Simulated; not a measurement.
**ZnS: elastic constants**

Aim: the elastic tensor from the stress of slightly strained cells, and the moduli that follow. Runs: cell and atoms relaxed (PAW); reference run (PAW and LAPW); ions clamped (PAW and LAPW).

Computed with an electronic-structure code (DFT r²SCAN, frozen-core PAW and all-electron LAPW, scalar-relativistic unless said, unless a step's input says otherwise).

## Step 1: The structure to begin with

Symmetry: P6_3mc, No. 186, hexagonal system. Conventional cell: a = 3.811 Å, b = 3.811 Å, c = 6.234 Å, α = 90.00°, β = 90.00°, γ = 120.00°. Zn (site symmetry 3m) has 4 S at 2.31 to 2.40 Å as nearest neighbours. Around S (site symmetry 3m) lie 4 Zn at 2.31 to 2.40 Å.

Structure file:

```
CELL_PARAMETERS angstrom
3.81100 0.00000 0.00000
-1.90550 3.30042 0.00000
0.00000 0.00000 6.23400
ATOMIC_POSITIONS crystal
Zn 0.33333 0.66667 0.00000
Zn 0.66667 0.33333 0.50000
S 0.33333 0.66667 0.38500
S 0.66667 0.33333 0.88500
```

Cartesian axes are those of the input's lattice vectors. The structure goes back to a database entry.

## Step 2: Cell and atoms relaxed, PAW

input.yaml reads:

```yaml
crystal:
  lattice:
    - [3.81099999999, 0.0, 0.0]
    - [-1.9055, 3.30042281381, 0.0]
    - [0.0, 0.0, 6.234]
  atoms:
    - { symbol: Zn, position: [0.333333333333, 0.666666666667, 0.0] }
    - { symbol: Zn, position: [0.666666666667, 0.333333333333, 0.5] }
    - { symbol: S, position: [0.333333333333, 0.666666666667, 0.385] }
    - { symbol: S, position: [0.666666666667, 0.333333333333, 0.885] }
kpoints:
  mp_grid: { grid: [10, 10, 6] }
scf:
  occupations: { method: fermi_dirac, width: 0.1 }
hamiltonian:
  xc: r2scan
  pseudopotentials: { kind: paw }
relax:
  f_tol: 0.002
  max_steps: 80
  cell: {}
output:
  forces: true
  stress: true
```

Command:

```sh
$ dft run input.yaml --threads 2 --pin off --max-ram 5120MiB --backend cpu --events-out ev --progress --plain --runs-dir out
```

## Step 3: Reference run, PAW

input.yaml reads:

```yaml
crystal:
  lattice:
    - [3.80622007153, 0.0, 0.0]
    - [-1.90311003577, 3.29628327434, 0.0]
    - [0.0, 0.0, 6.24655093604]
  atoms:
    - { symbol: Zn, position: [0.333333333333, 0.666666666667, 0.005395626128] }
    - { symbol: Zn, position: [0.666666666667, 0.333333333333, 0.505395626128] }
    - { symbol: S, position: [0.333333333333, 0.666666666667, 0.379604373872] }
    - { symbol: S, position: [0.666666666667, 0.333333333333, 0.879604373872] }
kpoints:
  mp_grid: { grid: [6, 6, 4] }
scf:
  occupations: { method: fixed }
hamiltonian:
  xc: r2scan
  pseudopotentials: { kind: paw }
elastic:
  mode: relaxed_ion
  stencil: two_point
  amplitude: 0.008
```

## Step 4: Reference run, LAPW

input.yaml: that of step 3 with these lines changed.

```diff
@@ -16,3 +16,3 @@
   xc: r2scan
-  pseudopotentials: { kind: paw }
+  pseudopotentials: { kind: all_electron, lapw: { basis_error: 0.001 } }
 elastic:
```

## Step 5: Ions clamped, PAW

input.yaml: that of step 4 with these lines changed.

```diff
@@ -16,5 +16,5 @@
   xc: r2scan
-  pseudopotentials: { kind: all_electron, lapw: { basis_error: 0.001 } }
+  pseudopotentials: { kind: paw }
 elastic:
-  mode: relaxed_ion
+  mode: clamped_ion
   stencil: two_point
```

## Step 6: Ions clamped, LAPW

input.yaml: that of step 5 with these lines changed.

```diff
@@ -16,3 +16,3 @@
   xc: r2scan
-  pseudopotentials: { kind: paw }
+  pseudopotentials: { kind: all_electron, lapw: { basis_error: 0.001 } }
 elastic:
```

(Steps that only read results are left out.)

Q: Predict the outcome of this session. Wanted: C11; C12; C13; C33; C44; bulk, shear and Young's modulus; Debye temperature from sound speeds; universal anisotropy index.

**Answer**, as computed:

| quantity | value |
| --- | --- |
| C11 (PAW) | 128 GPa |
| C12 (PAW) | 59 GPa |
| C13 (PAW) | 45 GPa |
| C33 (PAW) | 152 GPa |
| C44 (PAW) | 30 GPa |
| bulk, shear and Young's modulus | 78, 35, 92 GPa |
| Debye temperature from sound speeds | 359 K |
| universal anisotropy index | 0.22 |

All eigenvalues are positive, so the crystal is mechanically stable; by PAW K = 78 and G = 35 GPa, K/G = 2.22, on the ductile side of Pugh's rough line at 1.75, which was drawn for metals. Young's modulus runs from 82 to 130 GPa with direction. Letting the ions relax lowers C11 most, from 159 to 128 GPa. Cautions: frozen-core PAW files fitted under PBE, their cores solved anew for the functional of the run; constants at zero field, no piezoelectric stiffening.

Wall times with 4 atoms in the input: r2SCAN relaxation, 50 s; r2SCAN elastic-constant run (4 runs), 66 s to 16 min each. They ran on 2 threads of Arm Neoverse V1. This isn't a like-for-like benchmark. The hosts were shared with other jobs. The program was a development build.
